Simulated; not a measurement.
# ZnF3: a trial structure relaxed, part 2 of 3

Where does this trial cell of ZnF3 go when cell and atoms are let free?

DFT PBE, scalar-relativistic, plane waves, PAW. The steps go on from the part before.

## 4. Coarse relaxation

Input file input.yaml:

```yaml
crystal:
  lattice:
    - [3.70451896, 0.0, 0.0]
    - [0.0, 6.22995273, 0.0]
    - [0.0, 0.0, 7.55391541]
  atoms:
    - { symbol: Zn, position: [0.0, 0.0, 0.25585448] }
    - { symbol: Zn, position: [0.0, 0.0, 0.74414552] }
    - { symbol: Zn, position: [0.0, 0.5, 0.0] }
    - { symbol: F, position: [0.5, 0.0, 0.25585448], spin: 1.0 }
    - { symbol: F, position: [0.0, 0.0, 0.0], spin: 1.0 }
    - { symbol: F, position: [0.0, 0.0, 0.5], spin: 1.0 }
    - { symbol: F, position: [0.0, 0.75, 0.12792724], spin: 1.0 }
    - { symbol: F, position: [0.0, 0.25, 0.12792724], spin: 1.0 }
    - { symbol: F, position: [0.5, 0.0, 0.74414552], spin: 1.0 }
    - { symbol: F, position: [0.0, 0.75, 0.87207276], spin: 1.0 }
    - { symbol: F, position: [0.0, 0.25, 0.87207276], spin: 1.0 }
    - { symbol: F, position: [0.5, 0.5, 0.0], spin: 1.0 }
basis:
  ecutwfc: 420
kpoints:
  mp_grid: { grid: [6, 4, 2] }
hamiltonian:
  xc: pbe
scf:
  occupations: { method: gaussian, width: 0.1 }
  lower_state_search: "off"
output:
  forces: true
  stress: true
  eigenvalues: true
  populations: true
magnetization:
  spin_polarized: true
relax:
  adjacent_minimum: "off"
  f_tol: 0.04
  max_steps: 70
  cell: { stress_tol: 0.4 }
```

Launch:

```
$ dft run input.yaml --threads 1 --pin off --max-ram 2560MiB --backend cpu --events-out ev --progress --plain --runs-dir out
```

Output:

```text
Warning: RAYON_NUM_THREADS=1 ignored (pool sized by the plan → 1); use --threads N
Engine: dft, x86_64-unknown-linux-gnu
Pseudopotentials: kind: paw
Pseudopotential: Zn, paw, valence charge 12, recommended cutoff 420 eV (normal), Zn.paw
Pseudopotential: F, paw, valence charge 7, recommended cutoff 420 eV (normal), F.paw
Functional definition: PBE
  parameter kappa = 0.804
  parameter beta = 0.06672455060314922
  exchange = pbe_x(kappa = kappa, mu = beta*pi^2/3)
  correlation = pbe_c(beta = beta)
Crystal: 12 atoms, lattice volume = 174.337 Å³
Basis set: ecut = 420 eV, 3401 PW (Γ), exchange–correlation on 50×90×108 points (8 copies of the dense FFT grid, shifted against one another)
Bands: 66, of which v1, the nominal top of the filled ones, is band 50 counted from 1 (49 counted from 0)
Symmetry: 8 space group operations
Space group: Pmmm (ITA 47), of the structure as read, at distance tolerance 5.6e-5 Å
Magnetic group: BNS 47.249 (UNI 347), of the structure as read, at distance tolerance 5.6e-5 Å
k-points: 24 of 48
Non-local potential: Zn, projectors of the file, l = 0: 2, l = 1: 2, l = 2: 3, l = 3: 1
Non-local potential: F, projectors of the file, l = 0: 2, l = 1: 2, l = 2: 1
PAW form: soft (Blöchl's): semilocal exchange-correlation on the pseudo side does not see the compensation charge
PAW one-centre angular grid: Zn, 590 points (default); XC on 64 Gauss nodes
PAW one-centre angular grid: F, 110 points (default); XC on 64 Gauss nodes
Initial density: superposition of atomic densities (chi_scale 0.1, normalization cell, long waves kept (reshape's long-wave potential 0.47 eV rms))
Starting moments: Σ|m| = 9 μB on 9 of 12 sites
Initial wavefunctions: pseudopotential atomic-orbital guess
Functional: x = pbe(κ = 0.804, μ = 0.2195149727645171), c = pbe(β = 0.06672455060314922)
SCF iter   1: F=—  HF=-17232.517010 eV  |F-HF|=—  |Δ(HF+E_count)|=         —  Δρ=1.24e-1 (↑1.24e-1 ↓1.06e-1)  dr2=4.76e1  dr2_m=8.11e0  M=1.000 μB ∫|m|=1.925 μB  β_m=0.30  ethr=3.10e-3  ⟨swp⟩=6.8  Hψ=12746  notcnv=0  defer=29
preconditioner: auto → Resta (q_TF=auto, 2.483 Å⁻¹)  ε∞=3.1  [insulator: Δε(μ)=0.549 eV  Ē_g=19.469 eV  σ=0.100 eV  W_gap=1.00  n_scr=42 (ndim 8)  ℏωp=28.0 eV  f_vac=0.340  D(μ)=0.00/eV (n_scr^D=0)  ε∞_Penn≈3.1  vacuum switching on, ρ_ref=2.7e-2 e/Å³]
spin=Collinear: Resta preconditioning applied to the charge; magnetization (m = ρ↑ − ρ↓) channel mixes plain (no charge-response kernel on spin).
SCF iter   2: F=—  HF=-17222.235273 eV  |F-HF|=—  |Δ(HF+E_count)|=    1.03e1  Δρ=6.35e-2 (↑6.35e-2 ↓5.96e-2)  dr2=1.06e1  dr2_m=2.59e0  M=3.000 μB ∫|m|=3.422 μB  β_m=0.30  ethr=3.10e-3  ⟨swp⟩=3.5  Hψ=6757  notcnv=0  defer=484
preconditioner: auto → none  [metal: Δε(μ)=0.024 eV  Ē_g=18.728 eV  σ=0.100 eV  W_gap=0.14  n_scr=42 (ndim 8)  ℏωp=28.0 eV  f_vac=0.345  D(μ)=5.98/eV (n_scr^D=42)]
SCF iter   3: F=—  HF=-17220.465033 eV  |F-HF|=—  |Δ(HF+E_count)|=    1.77e0  Δρ=5.37e-2 (↑3.67e-2 ↓5.37e-2)  dr2=3.57e0  dr2_m=2.29e0  M=2.399 μB ∫|m|=2.780 μB  β_m=0.30  ethr=3.10e-3  ⟨swp⟩=2.7  Hψ=6455  notcnv=0  defer=475
SCF iter   4: F=—  HF=-17220.180637 eV  |F-HF|=—  |Δ(HF+E_count)|=   2.84e-1  Δρ=3.42e-2 (↑2.64e-2 ↓3.42e-2)  dr2=1.83e0  dr2_m=1.05e0  M=2.468 μB ∫|m|=2.784 μB  β_m=0.30  ethr=3.10e-3  ⟨swp⟩=2.9  Hψ=5765  notcnv=0  defer=453
SCF iter   5: F=—  HF=-17220.134506 eV  |F-HF|=—  |Δ(HF+E_count)|=   4.61e-2  Δρ=2.49e-2 (↑2.10e-2 ↓2.49e-2)  dr2=7.57e-1  dr2_m=6.30e-1  M=2.313 μB ∫|m|=2.580 μB  β_m=0.30  ethr=1.85e-3  ⟨swp⟩=2.6  Hψ=4924  notcnv=0  defer=464
SCF iter   6: F=—  HF=-17220.143169 eV  |F-HF|=—  |Δ(HF+E_count)|=   8.66e-3  Δρ=1.54e-2 (↑1.49e-2 ↓1.54e-2)  dr2=3.52e-2  dr2_m=3.30e-1  M=2.304 μB ∫|m|=2.526 μB  β_m=0.30  ethr=7.64e-4  ⟨swp⟩=2.8  Hψ=5439  notcnv=0  defer=467
SCF iter   7: F=—  HF=-17220.248299 eV  |F-HF|=—  |Δ(HF+E_count)|=   1.05e-1  Δρ=1.15e-2 (↑1.13e-2 ↓1.15e-2)  dr2=1.20e-2  dr2_m=1.99e-1  M=2.232 μB ∫|m|=2.427 μB  β_m=0.30  ethr=3.55e-5  ⟨swp⟩=2.0  Hψ=5328  notcnv=0  defer=467
Mixer restart at iter 7: flushing history
spin-set hold released at iteration 7 (site moments contracting): the magnetisation degrees of freedom join the quasi-Newton model from the next iteration; the mixer history was flushed
SCF iter   8: F=—  HF=-17220.286465 eV  |F-HF|=—  |Δ(HF+E_count)|=   3.82e-2  Δρ=9.02e-3 (↑8.48e-3 ↓9.02e-3)  dr2=7.69e-3  dr2_m=1.17e-1  M=2.193 μB ∫|m|=2.365 μB  β_m=0.65  ethr=1.22e-5  ⟨swp⟩=2.3  Hψ=5033  notcnv=0  defer=467
SCF iter   9: F=—  HF=-17220.411678 eV  |F-HF|=—  |Δ(HF+E_count)|=   1.25e-1  Δρ=1.13e-2 (↑8.26e-3 ↓1.13e-2)  dr2=6.64e-1  dr2_m=1.82e-2  M=1.948 μB ∫|m|=2.050 μB  β_m=0.36  ethr=7.77e-6  ⟨swp⟩=2.8  Hψ=6146  notcnv=0  defer=469  recentre
SCF iter  10: F=—  HF=-17220.340085 eV  |F-HF|=—  |Δ(HF+E_count)|=   7.16e-2  Δρ=2.83e-3 (↑2.69e-3 ↓2.83e-3)  dr2=4.12e-2  dr2_m=4.01e-3  M=2.082 μB ∫|m|=2.184 μB  β_m=0.32  ethr=7.77e-6  ⟨swp⟩=2.1  Hψ=6244  notcnv=0  defer=474
SCF iter  11: F=—  HF=-17220.337451 eV  |F-HF|=—  |Δ(HF+E_count)|=   2.63e-3  Δρ=1.78e-3 (↑1.23e-3 ↓1.78e-3)  dr2=3.56e-3  dr2_m=2.93e-3  M=2.040 μB ∫|m|=2.132 μB  β_m=0.47  ethr=7.77e-6  ⟨swp⟩=2.0  Hψ=4573  notcnv=0  defer=471
SCF iter  12: F=—  HF=-17220.339141 eV  |F-HF|=—  |Δ(HF+E_count)|=   1.69e-3  Δρ=1.54e-3 (↑1.22e-3 ↓1.54e-3)  dr2=7.38e-3  dr2_m=8.23e-4  M=2.032 μB ∫|m|=2.120 μB  β_m=0.38  ethr=3.60e-6  ⟨swp⟩=2.0  Hψ=4707  notcnv=0  defer=471
SCF iter  13: F=—  HF=-17220.338088 eV  |F-HF|=—  |Δ(HF+E_count)|=   1.05e-3  Δρ=4.61e-4 (↑4.61e-4 ↓4.40e-4)  dr2=6.13e-5  dr2_m=3.12e-4  M=2.010 μB ∫|m|=2.093 μB  β_m=0.47  ethr=3.60e-6  ⟨swp⟩=2.0  Hψ=4588  notcnv=0  defer=471
SCF iter  14: F=—  HF=-17220.338234 eV  |F-HF|=—  |Δ(HF+E_count)|=   1.46e-4  Δρ=1.92e-4 (↑1.92e-4 ↓1.82e-4)  dr2=6.89e-5  dr2_m=3.09e-5  M=1.989 μB ∫|m|=2.068 μB  β_m=0.52  ethr=6.20e-8  ⟨swp⟩=2.0  Hψ=5279  notcnv=0  defer=469
SCF iter  15: F=—  HF=-17220.337888 eV  |F-HF|=—  |Δ(HF+E_count)|=   3.47e-4  Δρ=1.68e-4 (↑1.03e-4 ↓1.68e-4)  dr2=5.08e-5  dr2_m=1.47e-5  M=1.984 μB ∫|m|=2.062 μB  β_m=0.51  ethr=6.20e-8  ⟨swp⟩=2.0  Hψ=5129  notcnv=0  defer=469
SCF iter  16: F=—  HF=-17220.337885 eV  |F-HF|=—  |Δ(HF+E_count)|=   2.53e-6  Δρ=6.13e-5 (↑3.88e-5 ↓6.13e-5)  dr2=4.44e-6  dr2_m=2.92e-6  M=1.982 μB ∫|m|=2.060 μB  β_m=0.62  ethr=5.13e-8  ⟨swp⟩=2.1  Hψ=4492  notcnv=0  defer=469
SCF iter  17: F=—  HF=-17220.337887 eV  |F-HF|=—  |Δ(HF+E_count)|=   1.66e-6  Δρ=2.83e-5 (↑2.05e-5 ↓2.83e-5)  dr2=1.87e-6  dr2_m=3.34e-7  M=1.982 μB ∫|m|=2.060 μB  β_m=0.57  ethr=4.49e-9  ⟨swp⟩=2.0  Hψ=4997  notcnv=0  defer=469
SCF iter  18: F=—  HF=-17220.337886 eV  |F-HF|=—  |Δ(HF+E_count)|=   2.21e-7  Δρ=1.13e-5 (↑1.09e-5 ↓1.13e-5)  dr2=5.52e-7  dr2_m=4.96e-8  M=1.982 μB ∫|m|=2.060 μB  β_m=0.51  ethr=1.89e-9  ⟨swp⟩=2.0  Hψ=4827  notcnv=0  defer=469
SCF iter  19: F=—  HF=-17220.337886 eV  |F-HF|=—  |Δ(HF+E_count)|=   1.98e-8  Δρ=1.58e-5 (↑1.58e-5 ↓1.14e-5)  dr2=1.40e-6  dr2_m=2.15e-8  M=1.982 μB ∫|m|=2.060 μB  β_m=0.36  ethr=5.58e-10  ⟨swp⟩=2.0  Hψ=4796  notcnv=0  defer=469  recentre
SCF iter  20: F=—  HF=-17220.337886 eV  |F-HF|=—  |Δ(HF+E_count)|=   8.70e-8  Δρ=1.06e-5 (↑6.18e-6 ↓1.06e-5)  dr2=4.10e-7  dr2_m=3.95e-8  M=1.982 μB ∫|m|=2.060 μB  β_m=0.28  ethr=5.58e-10  ⟨swp⟩=2.5  Hψ=4283  notcnv=0  defer=469
SCF iter  21: F=-17220.337886 eV  HF=-17220.337886 eV  |F-HF|=2.72e-9  |Δ(HF+E_count)|=   3.33e-8  Δρ=2.29e-6 (↑1.66e-6 ↓2.29e-6)  dr2=6.17e-9  dr2_m=5.17e-9  M=1.982 μB ∫|m|=2.060 μB  ethr=1.01e-10  ⟨swp⟩=10.5  Hψ=14444  notcnv=0
SCF 1 converged in 21 iterations: F = -17220.337886 eV  dr2 = 6.17e-9
relax step   1: F+E_penalty+E_count = -17220.33788633 eV  Δ(F+E_penalty+E_count) = +0.000e0 eV  max|allowed force component| = 5.254e0 eV/Å  Δτ_max = 0.0000 Å  P = +28.991 GPa  Ω = 174.337 Å³  (21 SCF iters, dr2 threshold 1.00e-7 eV, accepted)
[... from here on, the SCF cycles and remarks between the steps are left out ...]
relax step   2: F+E_penalty+E_count = -17224.22020773 eV  Δ(F+E_penalty+E_count) = -3.882e0 eV  max|allowed force component| = 2.303e0 eV/Å  Δτ_max = 0.1155 Å  P = +11.887 GPa  Ω = 188.499 Å³  energy of the carried Pulay correction = -5.662e-2 eV  (18 SCF iters, dr2 threshold 1.20e-6 eV, accepted)
relax step   3: F+E_penalty+E_count = -17225.59497738 eV  Δ(F+E_penalty+E_count) = -1.375e0 eV  max|allowed force component| = 1.080e0 eV/Å  Δτ_max = 0.1078 Å  P = +2.840 GPa  Ω = 199.106 Å³  energy of the carried Pulay correction = -9.622e-2 eV  (17 SCF iters, dr2 threshold 1.20e-6 eV, accepted)
relax step   4: F+E_penalty+E_count = -17226.24926339 eV  Δ(F+E_penalty+E_count) = -6.543e-1 eV  max|allowed force component| = 3.399e-1 eV/Å  Δτ_max = 0.2000 Å  P = +0.680 GPa  Ω = 196.351 Å³  energy of the carried Pulay correction = -8.615e-2 eV  (19 SCF iters, dr2 threshold 1.20e-6 eV, accepted)
relax step   5: F+E_penalty+E_count = -17226.45662207 eV  Δ(F+E_penalty+E_count) = -2.074e-1 eV  max|allowed force component| = 1.792e-1 eV/Å  Δτ_max = 0.1695 Å  P = -0.565 GPa  Ω = 192.636 Å³  energy of the carried Pulay correction = -7.233e-2 eV  (25 SCF iters, dr2 threshold 1.20e-6 eV, accepted)
relax step   6: F+E_penalty+E_count = -17226.50854302 eV  Δ(F+E_penalty+E_count) = -5.192e-2 eV  max|allowed force component| = 2.994e-1 eV/Å  Δτ_max = 0.1701 Å  P = -0.048 GPa  Ω = 185.079 Å³  energy of the carried Pulay correction = -4.335e-2 eV  (40 SCF iters, dr2 threshold 1.20e-6 eV, accepted)
relax step   7: F+E_penalty+E_count = -17226.53938417 eV  Δ(F+E_penalty+E_count) = -3.084e-2 eV  max|allowed force component| = 1.362e-1 eV/Å  Δτ_max = 0.0591 Å  P = +0.045 GPa  Ω = 186.380 Å³  energy of the carried Pulay correction = -4.843e-2 eV  (32 SCF iters, dr2 threshold 1.20e-6 eV, accepted)
relax step   8: F+E_penalty+E_count = -17226.54484424 eV  Δ(F+E_penalty+E_count) = -5.460e-3 eV  max|allowed force component| = 2.467e-2 eV/Å  Δτ_max = 0.0196 Å  P = -0.164 GPa  Ω = 186.151 Å³  energy of the carried Pulay correction = -4.754e-2 eV  (31 SCF iters, dr2 threshold 1.16e-6 eV, accepted)
relax step   9: F+E_penalty+E_count = -17226.62391095 eV  Δ(F+E_penalty+E_count) = -7.907e-2 eV  max|allowed force component| = 2.367e-2 eV/Å  Δτ_max = 0.0000 Å  P = +0.650 GPa  Ω = 186.151 Å³  stress off target by 1.07e0 GPa  SCF on the basis re-selected at this cell (its energy is not comparable with the rows above)  (21 SCF iters)
relax step  10: F+E_penalty+E_count = -17226.62094250 eV  Δ(F+E_penalty+E_count) = +2.968e-3 eV  max|allowed force component| = 5.488e-3 eV/Å  Δτ_max = 0.0182 Å  P = +0.196 GPa  Ω = 188.321 Å³  energy of the carried Pulay correction = -9.488e-3 eV  (29 SCF iters, dr2 threshold 1.20e-6 eV, accepted)
relax step  11: F+E_penalty+E_count = -17226.63078431 eV  Δ(F+E_penalty+E_count) = -9.842e-3 eV  max|allowed force component| = 5.572e-3 eV/Å  Δτ_max = 0.0000 Å  P = +0.224 GPa  Ω = 188.321 Å³  stress off target by 3.17e-1 GPa  SCF on the basis re-selected at this cell (its energy is not comparable with the rows above)  (14 SCF iters)
basis re-selected at this cell: Δ(F+E_penalty+E_count) = -9.842e-3 eV, ΔP = +0.028 GPa vs the last step (what re-selecting the basis moved, of the pressure what is left beyond the Pulay correction that the steps carried, after the strain that the cell walked since its last selection, with what the two solves' SCF thresholds leave and, on support functions, any second-order correction that the steps lacked; it is no measure of the basis error at this ecutwfc). This SCF's stress stands 3.17e-1 GPa from its target on what of the cell is left free (relax.cell.stress_tol is 4.00e-1 GPa) and its largest allowed force component is 5.57e-3 eV/Å (relax.f_tol is 4.00e-2 eV/Å): within both
SCF converged after 14 iterations
Magnetization: 0.6778 μB (49.8389 up, 49.1611 down)
Absolute magnetization: 0.7202 μB (∫|ρ↑−ρ↓|, with the PAW one-centre terms)
Spin contamination: 0.0383 ħ² per cell (⟨S²⟩ above its minimum at these occupations)
Per-site moments (μB) at R_I (Å): [(0.03568857653318273, 0.7945309416458078), (0.03568857653318289, 0.7945309416458073), (0.004652133439528597, 0.794527353508915), (0.030562960487706885, 0.7949744867844063), (0.1223683724315305, 0.8022364906808964), (0.0030772444199862145, 0.7945309416458073), (0.0962029024135109, 0.8082710827204076), (0.09620290241351086, 0.8082710827204077), (0.030562960487706913, 0.7949744867844063), (0.09620290241351082, 0.8082710827204076), (0.09620290241351091, 0.8082710827204077), (0.015021415108024272, 0.794527353508915)]
Free energy (F): -17226.630784 eV
Harris-Foulkes:  -17226.630784 eV  (|F-HF|=3.75e-10)
Internal energy: -17226.581564 eV  (E = F + TS)
E sigma→0 (E₀):  -17226.606174 eV
Entropy (-TS):   -0.049220 eV (-4.102 meV/atom)
Fermi energy:    -1.443275 eV
--- Per-component energies (eV) ---
  E_band       = -718.184134
  E_kinetic    = 2230.711096
  E_local      = -14815.025391  (includes V_loc(G=0)·N_el)
  E_nonlocal   = 2504.150207
  E_hartree    = 6100.316905
  E_xc         = -1119.561285
  E_vxc        = -1063.457880  (∫ρ·V_xc dr)
  E_paw        = -7282.626468  (= ΣΔE_a)
  E_vpaw       = -1775.214369  (= ΣTr[D̂ρ^β])
  E_aug_tail   = 0.017485  (compensation charges beyond the density's cutoff)
  E_ewald      = -4844.564113
  E_smearing   = -0.049220  (= −TS)
  E_closure    = 0.000000  (closes the sum)
  Σ components = -17226.630784   (vs F -17226.630784, Δ=0.00e0)
--- Forces (eV/Å), atoms counted from 1 ---
  atom   1  Zn     0.00000000    -0.00000000     0.00322563
  atom   2  Zn    -0.00000000     0.00000000    -0.00322563
  atom   3  Zn     0.00000000     0.00000000     0.00000000
  atom   4  F      0.00000000    -0.00000000     0.00557171
  atom   5  F      0.00000000     0.00000000     0.00000000
  atom   6  F     -0.00000000     0.00000000     0.00000000
  atom   7  F      0.00000000     0.00124966    -0.00270760
  atom   8  F     -0.00000000    -0.00124966    -0.00270760
  atom   9  F     -0.00000000     0.00000000    -0.00557171
  atom  10  F      0.00000000     0.00124966     0.00270760
  atom  11  F     -0.00000000    -0.00124966     0.00270760
  atom  12  F      0.00000000     0.00000000     0.00000000
  max |Σ_I F_I| component: 1.73e-18 eV/Å
--- Stress (GPa, compression-positive) ---
        0.316776       0.000000       0.000000
        0.000000       0.199183      -0.000000
        0.000000      -0.000000       0.155686
  P = ⅓ Tr σ = 0.2239 GPa (2.239 kbar)
--- Band table (eV; the first three rows and the last of 48) ---
  k-point 0 ↑: bands = ["-22.5116", "-22.0404", "-21.9557", "-21.8975", "-21.6462", "-21.5687", "-21.5604", "-21.5528", "-21.5017", "-7.4488", "-7.0485", "-6.6611", "-6.1014", "-6.0011", "-5.8845", "-5.7460", "-5.7453", "-5.7230", "-5.6266", "-5.4001", "-5.3690", "-5.3140", "-5.2429", "-5.1409", "-5.1253", "-5.0696", "-4.7100", "-4.6930", "-4.2959", "-4.1526", "-3.7268", "-3.4396", "-3.1779", "-3.1507", "-2.8981", "-2.5537", "-2.5269", "-2.4567", "-2.3832", "-2.1990", "-2.1938", "-2.1733", "-2.1490", "-2.1355", "-2.0648", "-2.0627", "-2.0455", "-2.0247", "-1.8206", "-1.7510", "-1.7178", "4.5257", "7.3503", "7.7879", "8.8564", "9.9146", "10.3186", "11.6682", "11.7167", "12.1416", "12.6966", "14.0282", "14.9562", "15.0779", "15.1188", "15.3401"]
[... 3 lines left out ...]
--- Relaxed structure (9 steps of the walk, 9 accepted, 2 SCFs on fresh bases) ---
  F+E_penalty+E_count = -17226.63078431 eV   max|allowed force component| = 5.572e-3 eV/Å   (the final SCF, on the basis selected at the relaxed cell)
  cell:  # Å, volume = 188.3210 Å³
    - [3.8522538351947393, 1.4447787195771294e-33, 3.144987931013199e-33]
    - [2.4297090190288676e-33, 6.314457605005267, 1.3297359600395912e-17]
    - [6.412971036958768e-33, 1.6123257101782555e-17, 7.74190270219008]
  atoms:
    - { symbol: Zn, position: [3.4659109863434385e-35, 5.841355354800745e-20, 0.25120642945226235] }
    - { symbol: Zn, position: [3.4659109863434556e-35, 6.841168427093464e-19, 0.7487935705477377] }
    - { symbol: Zn, position: [-1.7329554931717195e-35, 0.5, 9.951309558768495e-19] }
    - { symbol: F, position: [0.5, 6.202953356328311e-19, 0.25955433162961455] }
    - { symbol: F, position: [-1.7329554931717198e-35, 3.7126519812867653e-19, 9.951309558768495e-19] }
    - { symbol: F, position: [-1.2130688452202035e-34, 3.712651981286768e-19, 0.5000000000000001] }
    - { symbol: F, position: [-1.7329554931717192e-34, 0.6941436232871336, 0.20847587957557687] }
    - { symbol: F, position: [8.664777465858605e-35, 0.30585637671286636, 0.20847587957557687] }
    - { symbol: F, position: [0.5, 1.222350606245228e-19, 0.7404456683703856] }
    - { symbol: F, position: [8.664777465858938e-36, 0.6941436232871336, 0.7915241204244231] }
    - { symbol: F, position: [8.664777465858613e-35, 0.30585637671286636, 0.7915241204244231] }
    - { symbol: F, position: [0.5, 0.5, 9.951309558768491e-19] }
--- Löwdin populations: 12 sites ---
  site symbol       q [e]    m [muB]
     0     Zn     10.1864     0.0283
     1     Zn     10.1864     0.0283
     2     Zn     10.2510     0.0023
     3      F      7.5792     0.0335
     4      F      7.5446     0.1281
     5      F      7.5961     0.0030
     6      F      7.5227     0.1026
     7      F      7.5227     0.1026
     8      F      7.5792     0.0335
     9      F      7.5227     0.1026
    10      F      7.5227     0.1026
    11      F      7.5911     0.0163
  spilling = 0.003991 (of n_electrons = 99.000000)
```

Run time: 12 min. Hardware: 1 thread of Intel Xeon Platinum 8488C (Sapphire Rapids), shared host; peak memory 0.76 GiB.

Relaxation path:

```csv
step,energy from step 1 (eV/cell),largest force component (eV/Å),pressure (GPa),volume (Å³)
1,0.0000,5.2544,28.99,174.34
2,-3.8823,2.3027,11.89,188.50
3,-5.2571,1.0802,2.84,199.11
4,-5.9114,0.3399,0.68,196.35
5,-6.1187,0.1792,-0.56,192.64
6,-6.1707,0.2994,-0.05,185.08
7,-6.2015,0.1362,0.04,186.38
8,-6.2070,0.0247,-0.16,186.15
9,-6.2860,0.0237,0.65,186.15
10,-6.2831,0.0055,0.20,188.32
11,-6.2929,0.0056,0.22,188.32
```

Step 1 is the start. Steps 9, 11 each repeat the geometry before them on a plane-wave basis chosen anew, so the energy can jump there without any move. The walk judges its steps with a correction for the finite basis (Pulay term) that this column leaves out, so accepted steps can climb here and lower ones be refused.

|  | before | after | change |
| --- | --- | --- | --- |
| a (Å) | 3.705 | 3.852 | +4.0 % |
| b (Å) | 6.230 | 6.314 | +1.4 % |
| c (Å) | 7.554 | 7.742 | +2.5 % |
| volume (Å³/atom) | 14.53 | 15.69 | +8.0 % |
| shortest distance (Å) | 1.833 | 1.926 | +5.1 % |
| space group (0.01 Å) | Pmmm | Pmmm | same |

The run keeps the 8 symmetry operations of the start, so it could not have lowered the symmetry.

By site:

```csv
atom,moment in the atom's sphere (μB),Löwdin electrons
Zn1,0.04,10.19
Zn2,0.04,10.19
Zn3,0.00,10.25
F4,0.03,7.58
F5,0.12,7.54
F6,0.00,7.60
F7,0.10,7.52
F8,0.10,7.52
F9,0.03,7.58
F10,0.10,7.52
F11,0.10,7.52
F12,0.02,7.59
```

The Löwdin counts miss 0.40 of the 99 electrons, which the atomic orbitals do not span, so they are no charges.

(Continued in part 3 of 3.)
